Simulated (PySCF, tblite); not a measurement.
# C₇H₁₅P: infrared bands, NMR shifts and electronic excitations in gas and solvents

Aim: compute the infrared bands, NMR shifts and electronic excitations of C₇H₁₅P (`CC[C@@H]1CP1C(C)C`), and see what a dielectric continuum does where one was used.

Computed with tblite 0.8.0 and PySCF 2.14.0, with density-fitted response routines of our own, on a single molecule, in the gas phase or a continuum. Atoms count from 0, in the outputs and in this text.

### Step 1. Starting geometry

23 atoms, charge 0, multiplicity 1; geometry from: force field or distance geometry start.

Bonds of the start (Å): C0–C1 1.54, C1–C2 1.50, C2–C3 1.49, C3–P4 1.82, P4–C5 1.87, C5–C6 1.52, C5–C7 1.53, P4–C2 1.84, C0–H8 1.10, C0–H9 1.08, C0–H10 1.09, C1–H11 1.09, C1–H12 1.08, C2–H13 1.08, C3–H14 1.09, C3–H15 1.07, C5–H16 1.10, C6–H17 1.10, C6–H18 1.09, C6–H19 1.10, C7–H20 1.09, C7–H21 1.10, C7–H22 1.09.

### Step 2. Relaxing the molecule with GFN2-xTB

The job: settings as JSON, then the geometry in Å.

```
{"job": {"kind": "relax", "xc": "GFN2-xTB", "basis": "xTB"}, "charge": 0, "multiplicity": 1}
C      3.415300     0.797300     0.448100
C      2.164400     0.974700    -0.429600
C      1.026700     0.168600     0.117600
C      0.867900    -1.266100    -0.262500
P     -0.388600    -0.179600    -1.009800
C     -1.777200    -0.344500     0.225000
C     -2.783100    -1.380000    -0.259600
C     -2.447300     1.013800     0.438100
H      3.215900     1.116200     1.479100
H      4.229600     1.398300     0.060500
H      3.722000    -0.248900     0.476100
H      1.888900     2.027900    -0.439700
H      2.412600     0.682200    -1.438400
H      0.753800     0.480200     1.115600
H      0.523300    -1.962300     0.503800
H      1.581300    -1.705800    -0.932400
H     -1.375600    -0.674700     1.197000
H     -3.595900    -1.503100     0.472000
H     -3.234800    -1.096400    -1.208300
H     -2.309700    -2.363700    -0.377800
H     -1.749200     1.765600     0.809600
H     -3.261400     0.927200     1.171400
H     -2.883700     1.400100    -0.483300
```

Launch:

```console
$ OMP_NUM_THREADS=1 python probes_run.py task.json out
```

One launch serves the whole session: the jobs run in the order shown.

Standard output:

```text
step      E/eV     max force
  0    -683.82213    0.933
  1    -683.85941    0.316
  2    -683.86844    0.171
  3    -683.87296    0.144
  4    -683.87632    0.120
  5    -683.87927    0.142
  6    -683.88080    0.097
  7    -683.88154    0.047
  8    -683.88198    0.048
  9    -683.88237    0.051
 10    -683.88268    0.045
 11    -683.88293    0.036
 12    -683.88315    0.035
 13    -683.88334    0.043
 14    -683.88354    0.037
 15    -683.88375    0.032
 16    -683.88396    0.034
 17    -683.88414    0.039
 18    -683.88430    0.034
 19    -683.88443    0.026
 20    -683.88456    0.026
 21    -683.88465    0.022
 22    -683.88473    0.019
 23    -683.88480    0.022
 24    -683.88488    0.023
 25    -683.88495    0.017
 26    -683.88502    0.019
 27    -683.88510    0.021
 28    -683.88521    0.031
 29    -683.88536    0.037
 30    -683.88550    0.031
 31    -683.88561    0.023
 32    -683.88569    0.026
 33    -683.88577    0.027
 34    -683.88585    0.021
 35    -683.88590    0.017
 36    -683.88594    0.013
 37    -683.88597    0.015
 38    -683.88602    0.018
 39    -683.88607    0.017
 40    -683.88611    0.013
 41    -683.88614    0.012
 42    -683.88617    0.011
 43    -683.88620    0.012
 44    -683.88623    0.009
```

Along the way: (not every step is listed)

| step | energy from step 0 (eV) | largest force (eV/Å) |
| --- | --- | --- |
| 0 | 0.0000 | 0.9327 |
| 1 | -0.0373 | 0.3160 |
| 2 | -0.0463 | 0.1713 |
| 3 | -0.0508 | 0.1437 |
| 4 | -0.0542 | 0.1202 |
| 5 | -0.0571 | 0.1419 |
| 6 | -0.0587 | 0.0970 |
| 7 | -0.0594 | 0.0469 |
| 8 | -0.0598 | 0.0482 |
| 11 | -0.0608 | 0.0359 |
| 14 | -0.0614 | 0.0373 |
| 17 | -0.0620 | 0.0386 |
| 20 | -0.0624 | 0.0257 |
| 23 | -0.0627 | 0.0218 |
| 26 | -0.0629 | 0.0193 |
| 29 | -0.0632 | 0.0366 |
| 32 | -0.0636 | 0.0260 |
| 35 | -0.0638 | 0.0167 |
| 38 | -0.0639 | 0.0184 |
| 39 | -0.0639 | 0.0171 |
| 40 | -0.0640 | 0.0132 |
| 41 | -0.0640 | 0.0117 |
| 42 | -0.0640 | 0.0108 |
| 43 | -0.0641 | 0.0121 |
| 44 | -0.0641 | 0.0094 |

Close pairs (by a distance rule), those that changed most:

| bond | before (Å) | after (Å) | change (Å) |
| --- | --- | --- | --- |
| C3–P4 | 1.821 | 1.845 | +0.023 |
| P4–C5 | 1.866 | 1.888 | +0.022 |
| C1–H12 | 1.079 | 1.093 | +0.013 |
| C1–C2 | 1.498 | 1.511 | +0.013 |
| C2–C3 | 1.493 | 1.506 | +0.013 |
| C0–C1 | 1.538 | 1.527 | -0.012 |
| C6–H17 | 1.100 | 1.089 | -0.011 |
| C7–H21 | 1.099 | 1.089 | -0.010 |

The end geometry stands in the next job.

### Step 3. Harmonic vibrations with GFN2-xTB

The job: settings as JSON, then the geometry in Å.

```
{"job": {"kind": "ir", "xc": "GFN2-xTB", "basis": "xTB"}, "charge": 0, "multiplicity": 1}
C      3.409642     0.766574     0.448995
C      2.175492     1.001616    -0.418479
C      0.991471     0.220645     0.102386
C      0.875792    -1.239309    -0.246892
P     -0.409260    -0.180211    -1.040952
C     -1.789687    -0.349766     0.235406
C     -2.794657    -1.393016    -0.242540
C     -2.461819     1.004700     0.436045
H      3.223460     1.094681     1.469821
H      4.260987     1.319734     0.059041
H      3.663155    -0.291128     0.471215
H      1.937146     2.068387    -0.428677
H      2.385181     0.697912    -1.447036
H      0.712675     0.490883     1.117868
H      0.571027    -1.934990     0.524032
H      1.627922    -1.640080    -0.914485
H     -1.351622    -0.681040     1.184691
H     -3.594083    -1.515057     0.487027
H     -3.236869    -1.087059    -1.189104
H     -2.309164    -2.356501    -0.388848
H     -1.741086     1.744979     0.779748
H     -3.259220     0.929114     1.174074
H     -2.891239     1.355914    -0.500666
```

Standard output:

```text
mode    cm-1     km/mol
  1      40.5      0.22
  2      77.4      0.18
  3     115.5      0.11
  4     140.0      0.22
  5     202.7      0.01
  6     214.3      0.12
  7     218.1      0.14
  8     240.9      0.10
  9     283.1      0.02
 10     296.7      0.01
 11     343.4      0.19
 12     420.4      1.43
 13     432.9      1.02
 14     645.6     15.31
 15     691.5      7.02
 16     732.2      9.34
 17     815.8      4.96
 18     825.2      6.66
 19     873.8      2.76
 20     930.1      2.20
 21     937.3      1.64
 22     942.9     17.60
 23     982.1      0.08
 24     999.2      4.70
 25    1008.9      5.47
 26    1040.1      3.90
 27    1054.1      1.46
 28    1089.5      4.12
 29    1130.9      0.59
 30    1153.1      3.72
 31    1166.6      2.78
 32    1182.9     14.28
 33    1241.6      0.67
 34    1244.6     17.74
 35    1291.8      3.59
 36    1302.0      0.93
 37    1348.7      1.34
 38    1405.6      3.63
 39    1411.0      0.75
 40    1415.7      2.60
 41    1418.3      0.72
 42    1489.8      0.34
 43    1490.6      0.02
 44    1494.1      1.38
 45    1500.4      3.89
 46    1501.0      3.36
 47    1502.8      2.39
 48    1506.1      1.75
 49    2894.5     26.73
 50    2958.9     31.20
 51    2973.8     20.61
 52    2987.0     22.24
 53    3006.9      0.15
 54    3011.2    103.50
 55    3015.5     20.17
 56    3018.8     28.43
 57    3025.2     20.34
 58    3026.3     25.34
 59    3027.5     51.01
 60    3032.5     43.36
 61    3036.4     28.44
 62    3040.4     16.84
 63    3055.3     25.02
```

Which atoms move in the most intense modes:

| cm⁻¹ | km/mol | atoms |
| --- | --- | --- |
| 2894 | 26.7 | H16 93 % |
| 2959 | 31.2 | H11 64 %, H12 25 % |
| 3011 | 103.5 | H17 44 %, H21 41 % |
| 3019 | 28.4 | H19 45 %, H20 35 % |
| 3026 | 25.3 | H18 51 %, H22 23 %, H19 12 % |
| 3028 | 51.0 | H8 78 % |
| 3032 | 43.4 | H9 51 %, H10 38 % |
| 3036 | 28.4 | H10 45 %, H9 39 %, H8 13 % |

### Step 4. Optimising the geometry at PBE0-D3(BJ)/def2-SVP

The job: settings as JSON, then the geometry in Å.

```
{"job": {"xc": "PBE0", "basis": "def2-SVP", "d3": "d3bj", "grid": 1, "shake": 0.01, "kind": "geom"}, "charge": 0, "multiplicity": 1}
C      3.430050     0.741020     0.453180
C      2.169810     0.997090    -0.420630
C      0.971270     0.218330     0.093730
C      0.909020    -1.237050    -0.250420
P     -0.412070    -0.186890    -1.051500
C     -1.793600    -0.344950     0.233020
C     -2.785080    -1.395010    -0.242300
C     -2.446360     1.010150     0.430990
H      3.221630     1.100090     1.489170
H      4.258290     1.317300     0.069060
H      3.654290    -0.294050     0.480040
H      1.942950     2.069300    -0.421980
H      2.356900     0.708130    -1.456630
H      0.695990     0.493650     1.124870
H      0.566580    -1.945750     0.524290
H      1.627390    -1.626020    -0.907010
H     -1.349680    -0.669920     1.182640
H     -3.603340    -1.509220     0.492850
H     -3.239020    -1.094890    -1.186810
H     -2.334100    -2.349600    -0.383930
H     -1.757470     1.745590     0.770110
H     -3.251650     0.908770     1.164930
H     -2.884140     1.367480    -0.522250
```

Standard output:

```text
step   0  E = -616.35670403  max force = 0.036344
step   1  E = -616.36345547  max force = 0.009559
step   2  E = -616.36393062  max force = 0.002198
step   3  E = -616.36397197  max force = 0.000771
step   4  E = -616.36398145  max force = 0.000548
step   5  E = -616.36398557  max force = 0.000532
step   6  E = -616.36398626  max force = 0.000407
optimisation converged
```

Wall time 2 min (1 thread of Arm Neoverse V2, shared host); peak memory 0.79 GiB.

Along the way:

| step | energy from step 0 (eV) | largest force component (eV/Å) |
| --- | --- | --- |
| 0 | 0.0000 | 1.8689 |
| 1 | -0.1837 | 0.4915 |
| 2 | -0.1966 | 0.1130 |
| 3 | -0.1978 | 0.0396 |
| 4 | -0.1980 | 0.0282 |
| 5 | -0.1981 | 0.0274 |
| 6 | -0.1982 | 0.0209 |

Close pairs (by a distance rule), those that changed most:

| bond | before (Å) | after (Å) | change (Å) |
| --- | --- | --- | --- |
| C3–H15 | 1.048 | 1.096 | +0.048 |
| C0–H10 | 1.059 | 1.102 | +0.042 |
| C7–H20 | 1.063 | 1.101 | +0.038 |
| C6–H19 | 1.065 | 1.101 | +0.036 |
| C0–C1 | 1.555 | 1.523 | -0.032 |
| C0–H9 | 1.080 | 1.101 | +0.021 |
| C2–P4 | 1.841 | 1.856 | +0.015 |
| P4–C5 | 1.893 | 1.878 | -0.015 |

The next job starts from the end point, and lists it.

| at the end point | value |
| --- | --- |
| point group (found at 0.08 Å tolerance) | C1 |
| rotational constants (GHz, main isotopes) | 3.708, 0.836, 0.769 |
| dipole moment (D) | 1.28 |

### Step 5. NMR shieldings: PBE0/pcSseg-1

The job: settings as JSON, then the geometry in Å.

```
{"job": {"kind": "nmr", "xc": "PBE0", "basis": "pcSseg-1"}, "charge": 0, "multiplicity": 1}
C      3.492340     0.658370     0.154306
C      2.169184     0.978648    -0.528348
C      1.008561     0.208006     0.057068
C      0.814265    -1.232677    -0.304840
P     -0.499843    -0.109885    -0.977219
C     -1.803019    -0.280209     0.364281
C     -2.796197    -1.370769    -0.020112
C     -2.486108     1.063417     0.589287
H      3.458431     0.909254     1.226430
H      4.324182     1.223229    -0.294096
H      3.732267    -0.413791     0.073832
H      1.957948     2.058637    -0.454854
H      2.241842     0.759769    -1.607904
H      0.793857     0.455945     1.105008
H      0.524045    -1.936441     0.482036
H      1.496130    -1.663072    -1.047226
H     -1.285861    -0.579493     1.292908
H     -3.575242    -1.483393     0.751870
H     -3.303185    -1.130456    -0.969219
H     -2.300315    -2.345717    -0.145317
H     -1.768914     1.834772     0.909839
H     -3.266953     0.983444     1.363514
H     -2.971321     1.422033    -0.333546
```

Level: GIAO PBE0/pcSseg-1 NMR shielding, non-relativistic, gas phase.

Standard output:

```text
coarse grid: 18528 points
cycle   1  E = -616.4853130496  dE =  6.275e-01  |g| = 4.544e-01  |ddm| = 4.145e+00
cycle   2  E = -616.4682524800  dE =  1.706e-02  |g| = 5.294e-01  |ddm| = 8.694e-01
cycle   3  E = -616.5418589697  dE = -7.361e-02  |g| = 5.928e-02  |ddm| = 5.239e-01
cycle   4  E = -616.5425742628  dE = -7.153e-04  |g| = 3.370e-02  |ddm| = 1.344e-01
cycle   5  E = -616.5428689244  dE = -2.947e-04  |g| = 6.928e-03  |ddm| = 4.262e-02
cycle   6  E = -616.5428796976  dE = -1.077e-05  |g| = 2.887e-03  |ddm| = 1.081e-02
cycle   7  E = -616.5428817316  dE = -2.034e-06  |g| = 3.271e-04  |ddm| = 3.067e-03
final grid: 170968 points
cycle   8  E = -616.5939704891  dE = -5.283e-05  |g| = 1.060e-02  |ddm| = 3.870e-02
cycle   9  E = -616.5939495180  dE =  2.097e-05  |g| = 1.388e-02  |ddm| = 2.315e-02
cycle  10  E = -616.5939998874  dE = -5.037e-05  |g| = 1.319e-03  |ddm| = 1.496e-02
cycle  11  E = -616.5940003487  dE = -4.613e-07  |g| = 3.252e-04  |ddm| = 2.089e-03
cycle  12  E = -616.5940003734  dE = -2.468e-08  |g| = 1.147e-04  |ddm| = 4.164e-04
cycle  13  E = -616.5940003767  dE = -3.320e-09  |g| = 2.927e-05  |ddm| = 1.727e-04
cycle  14  E = -616.5940003769  dE = -2.108e-10  |g| = 5.289e-06  |ddm| = 3.193e-05
converged SCF energy = -616.5940003769

GIAO shielding tensors (ppm)
atom      isotropic    diamagn.    paramagn.     s11        s22        s33       span
  0 C      168.430     244.546     -76.116    155.604    163.540    186.147     30.542
  1 C      153.995     244.986     -90.991    141.239    148.865    171.881     30.643
  2 C      156.872     258.944    -102.071    114.421    155.481    200.715     86.294
  3 C      167.202     258.523     -91.321    141.293    160.377    199.936     58.643
  4 P      541.418     969.877    -428.459    286.913    379.088    958.252    671.339
  5 C      146.343     253.913    -107.570    121.113    148.640    169.277     48.164
  6 C      161.924     246.082     -84.158    144.919    155.386    185.468     40.549
  7 C      161.562     247.137     -85.574    144.243    155.469    184.976     40.733
  8 H       30.302      28.503       1.799     26.129     28.450     36.326     10.197
  9 H       30.194      25.764       4.430     25.352     26.956     38.274     12.922
 10 H       30.220      28.655       1.565     25.169     29.977     35.514     10.345
 11 H       29.215      30.889      -1.674     22.975     29.324     35.346     12.372
 12 H       30.893      31.580      -0.687     24.763     31.442     36.476     11.713
 13 H       30.394      36.565      -6.171     23.993     30.398     36.790     12.797
 14 H       30.431      34.172      -3.741     24.875     27.685     38.733     13.858
 15 H       30.739      33.473      -2.734     25.387     26.798     40.032     14.645
 16 H       31.350      36.229      -4.879     27.547     31.888     34.616      7.069
 17 H       30.264      28.518       1.746     25.551     27.175     38.065     12.514
 18 H       30.348      29.667       0.681     26.794     28.228     36.023      9.229
 19 H       30.101      29.984       0.116     24.550     29.591     36.161     11.611
 20 H       30.032      31.530      -1.498     24.418     29.927     35.751     11.334
 21 H       30.224      29.387       0.838     25.540     27.125     38.007     12.468
 22 H       30.291      30.495      -0.204     26.894     28.129     35.851      8.957
```

Run time: 38 s. Hardware: 1 thread of Arm Neoverse V2, shared host; peak memory 1 GiB.

Shifts follow as δ = σ(reference) − σ, with reference shieldings (ppm) from runs at the same level and on the same kind of geometry: 1H TMS 31.27, 13C TMS 184.4, 31P H3PO4 310.1. The references are single molecules in the gas phase, so shifts against H2O, NH3, PH3, H3PO4 or CFCl3 are not on the usual liquid scales and can be off by tens of ppm. Atoms listed in one row are averaged.

| atoms | environment | σ (ppm) | δ (ppm) | δ scaled to CDCl3 |
| --- | --- | --- | --- | --- |
| C5 | sp3 CH bonded to P | 146.3 | 38.1 | 36.5 |
| C1 | sp3 CH2 | 154.0 | 30.4 | 29.0 |
| C2 | three-membered-ring carbon | 156.9 | 27.5 | 26.2 |
| C7 | methyl carbon | 161.6 | 22.8 | 21.7 |
| C6 | methyl carbon | 161.9 | 22.5 | 21.3 |
| C3 | three-membered-ring carbon | 167.2 | 17.2 | 16.2 |
| C0 | methyl carbon | 168.4 | 16.0 | 15.0 |
| H11 | hydrogen on an sp3 CH2 | 29.22 | 2.05 | 2.16 |
| H20, H21, H22 | hydrogen on a methyl carbon | 30.18 | 1.08 | 1.24 |
| H17, H18, H19 | hydrogen on a methyl carbon | 30.24 | 1.03 | 1.19 |
| H8, H9, H10 | hydrogen on a methyl carbon | 30.24 | 1.03 | 1.19 |
| H13 | hydrogen on a three-membered-ring carbon | 30.39 | 0.87 | 1.04 |
| H14 | hydrogen on a three-membered-ring carbon | 30.43 | 0.84 | 1.01 |
| H15 | hydrogen on a three-membered-ring carbon | 30.74 | 0.53 | 0.72 |
| H12 | hydrogen on an sp3 CH2 | 30.89 | 0.37 | 0.57 |
| H16 | hydrogen on an sp3 CH bonded to P | 31.35 | -0.08 | 0.14 |
| P4 | phosphorus bonded to 3 C, in a 3-membered ring | 541.4 | -231.3 | – |

The scaled column applies a straight-line fit of computed shieldings to shifts measured in CDCl3 (root-mean-square error 0.21 ppm for H, 2.0 ppm for C).

Charges from the same density, by scheme (e):

| atoms | Mulliken | IAO | Hirshfeld | ESP fit |
| --- | --- | --- | --- | --- |
| C0 | -0.28 | -0.41 | -0.12 | -0.25 |
| C1 | -0.17 | -0.24 | -0.07 | -0.03 |
| C2 | -0.44 | -0.26 | -0.07 | 0.05 |
| C3 | -0.32 | -0.43 | -0.12 | -0.27 |
| P4 | 0.35 | 0.36 | 0.11 | -0.37 |
| C5 | -0.57 | -0.25 | -0.06 | 0.69 |
| C6 | -0.22 | -0.41 | -0.12 | -0.54 |
| C7 | -0.22 | -0.41 | -0.12 | -0.72 |

Mayer bond orders: C0–C1 1.05, C1–C2 1.01, C2–C3 0.94, C3–P4 0.92, P4–C5 0.92, C5–C6 1.02, C5–C7 1.02, P4–C2 0.91.

Ring of atoms C2, C3, P4: NICS(0) -38.0, NICS(1) -9.7, NICS(1)zz -23.1 ppm (means of both faces). The ring holds saturated atoms, so no π current runs round it: these values come from its σ bonds, any local π bonds and neighbouring rings, and say nothing of aromaticity.

In rings of three or four atoms NICS is ruled by the nearby σ bonds, so it says little on aromaticity.

### Step 6. Excited states and response: PBE0/def2-SVPD

Settings changed since step 5:

```diff
@@ -1,2 +1,2 @@
-{"job": {"kind": "nmr", "xc": "PBE0", "basis": "pcSseg-1"}, "charge": 0, "multiplicity": 1}
+{"job": {"kind": "uv", "xc": "PBE0", "basis": "def2-SVPD", "ip": true}, "charge": 0, "multiplicity": 1}
 C      3.492340     0.658370     0.154306
```

With the program's defaults for keys left out, this is: TDDFT PBE0/def2-SVPD, vertical, gas phase, core orbitals frozen in the response.

Standard output:

```text
coarse grid: 18528 points
cycle   1  E = -616.2271241946  dE =  5.544e-01  |g| = 4.327e-01  |ddm| = 7.401e+00
cycle   2  E = -616.2111041831  dE =  1.602e-02  |g| = 5.075e-01  |ddm| = 1.517e+00
cycle   3  E = -616.2806451403  dE = -6.954e-02  |g| = 5.798e-02  |ddm| = 8.232e-01
cycle   4  E = -616.2813170781  dE = -6.719e-04  |g| = 3.396e-02  |ddm| = 1.931e-01
cycle   5  E = -616.2816331379  dE = -3.161e-04  |g| = 7.329e-03  |ddm| = 7.530e-02
cycle   6  E = -616.2816462825  dE = -1.314e-05  |g| = 2.494e-03  |ddm| = 1.782e-02
cycle   7  E = -616.2816478980  dE = -1.616e-06  |g| = 3.172e-04  |ddm| = 5.366e-03
final grid: 170968 points
cycle   8  E = -616.3622675562  dE = -6.677e-05  |g| = 1.032e-02  |ddm| = 2.346e-01
cycle   9  E = -616.3622478229  dE =  1.973e-05  |g| = 1.336e-02  |ddm| = 4.034e-02
cycle  10  E = -616.3622959237  dE = -4.810e-05  |g| = 1.339e-03  |ddm| = 2.227e-02
cycle  11  E = -616.3622964268  dE = -5.030e-07  |g| = 3.411e-04  |ddm| = 3.639e-03
cycle  12  E = -616.3622964546  dE = -2.777e-08  |g| = 1.240e-04  |ddm| = 9.406e-04
cycle  13  E = -616.3622964586  dE = -4.005e-09  |g| = 3.615e-05  |ddm| = 3.224e-04
cycle  14  E = -616.3622964589  dE = -3.402e-10  |g| = 5.716e-06  |ddm| = 9.133e-05
converged SCF energy = -616.3622964589

Static polarisability (au): isotropic 112.401, principal 95.162 101.507 140.535

Singlet excitations
state   eV       nm        f      main configurations
  1   6.3009    196.8   0.03184   H->L 0.92
  2   6.5215    190.1   0.02458   H->L+2 0.58, H-1->L 0.20
  3   6.6083    187.6   0.01120   H->L+1 0.86, H->L+2 0.09
  4   6.6903    185.3   0.00937   H-1->L+2 0.64, H-1->L+1 0.14
  5   6.8769    180.3   0.01205   H-1->L+1 0.73, H-1->L+2 0.12
  6   7.0177    176.7   0.24177   H-1->L 0.54, H->L+2 0.22
  7   7.1326    173.8   0.06555   H->L+3 0.86
  8   7.3678    168.3   0.00867   H-1->L+3 0.69, H->L+4 0.15
  9   7.4325    166.8   0.05905   H->L+4 0.67, H-1->L+3 0.13
 10   7.4771    165.8   0.02693   H->L+5 0.76, H-2->L 0.17

Triplet excitations (Tamm-Dancoff, eV): 5.2420 5.4384 5.6429 6.3631
Vertical ionisation energy (delta-SCF) = 8.6875 eV
```

Run time: 4.4 min. Hardware: 1 thread of Arm Neoverse V2, shared host; peak memory 1.1 GiB.

Frontier orbitals and where they lie:

| orbital | eV | atoms |
| --- | --- | --- |
| HOMO−3 | -9.39 | C1 21 %, C2 14 %, C0 13 % |
| HOMO−2 | -8.26 | C3 20 %, P4 17 %, C5 16 % |
| HOMO−1 | -7.22 | P4 35 %, C3 20 %, C2 19 % |
| HOMO | -6.88 | P4 53 %, C2 13 %, C5 12 % |
| LUMO | 0.60 | P4 31 %, C3 13 %, C2 10 % |
| LUMO+1 | 0.71 | C6 14 %, C7 14 %, C5 9 % |
| LUMO+2 | 0.75 | C0 14 %, P4 13 %, C3 10 % |

With each of the 10 states as a Gaussian band of 0.4 eV half-width at 1/e, the curve within the window shown has maxima at 175 nm (ε 15,000) L/(mol cm). Beyond the last state computed it falls off for lack of states. The curve at chosen wavelengths:

| nm | ε (L/mol/cm) |
| --- | --- |
| 159 | 2350 |
| 161 | 3702 |
| 164 | 6326 |
| 166 | 8350 |
| 168 | 10421 |
| 171 | 13122 |
| 173 | 14281 |
| 175 | 14698 |
| 178 | 13869 |
| 180 | 12549 |
| 182 | 10902 |
| 185 | 8367 |
| 187 | 6888 |
| 189 | 5663 |
| 191 | 4685 |
| 194 | 3581 |
| 196 | 3006 |
| 198 | 2510 |
| 201 | 1869 |
| 203 | 1499 |
| 205 | 1173 |
| 208 | 774 |
| 210 | 568 |
| 212 | 406 |
| 215 | 233 |
| 217 | 156 |

Further results of this job:

| property | computed |
| --- | --- |
| dipole moment (D) | 1.33 |
| polarisability (Å³) | 16.66 |
| HOMO–LUMO gap (eV) | 7.47 |
| −ε(HOMO) (eV) | 6.88 |

(Part 1 of 2 ends here.)
